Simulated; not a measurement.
# CH7NOSSi, SMILES CO[SiH](N)S: vertical spin-state energies

With the program's Python interface.

Interactive session:
```pycon
>>> import dft as az
>>> BASIS = 'cc-pVDZ'
>>> XC = 'r2scan0'
>>> ch7nossi = (
...     az.Crystal.molecule()
...     .atom('C', (-1.7228, 0.8001, -0.418))
...     .atom('O', (-0.9927, -0.2215, 0.0875))
...     .atom('Si', (0.6114, -0.1904, -0.1632))
...     .atom('N', (1.24, -1.6951, 0.377))
...     .atom('S', (1.5539, 1.2115, 1.1192))
...     .atom('H', (-1.6719, 0.9366, -1.5201))
...     .atom('H', (-1.4852, 1.802, 0.0454))
...     .atom('H', (-2.7828, 0.6521, -0.2101))
...     .atom('H', (1.0002, 0.0124, -1.5258))
...     .atom('H', (0.6027, -2.403, -0.0704))
...     .atom('H', (0.897, -1.7799, 1.3824))
...     .atom('H', (2.8273, 0.8199, 0.9301))
... )
>>> calc = ch7nossi.calculation().basis(gaussian=BASIS).functional(XC)
>>> found = {}
>>> for unpaired in [0, 2, 4]:
...     report = calc.spin('collinear', total=unpaired).run().report
...     s = unpaired / 2
...     found[unpaired] = report['free_energy_ev']
...     print(f'2S+1 = {unpaired + 1}: E = {found[unpaired]:.5f} eV, <S^2> = {abs(report["mean_field"]["state"]["spin_squared"]):.3f} (pure state {s * (s + 1):.2f})')
...
2S+1 = 1: E = -23398.42561 eV, <S^2> = 0.000 (pure state 0.00)
2S+1 = 3: E = -23392.59787 eV, <S^2> = 2.007 (pure state 2.00)
2S+1 = 5: E = -23385.35373 eV, <S^2> = 6.012 (pure state 6.00)
>>> lowest = min(found, key=found.get)
>>> for unpaired, e in found.items():
...     print(f'multiplicity {unpaired + 1}: {(e - found[lowest]):.3f} eV above the lowest')
...
multiplicity 1: 0.000 eV above the lowest
multiplicity 3: 5.828 eV above the lowest
multiplicity 5: 13.072 eV above the lowest
```

In order: multiplicity 1 (+0.00 eV), multiplicity 3 (+5.83 eV) and multiplicity 5 (+13.07 eV), all at the one geometry.

Reading the output:
- Total energies depend on the basis set; only differences at equal settings carry meaning.
- The geometry is a force-field or estimated start, not a minimum of this method, and the basis set is short of its limit. All parts are taken at fixed geometry, without zero-point energy.
- Wall time of the script: 86 s on 1 thread of Arm Neoverse V1, on a shared host, peak memory 0.46 GiB.
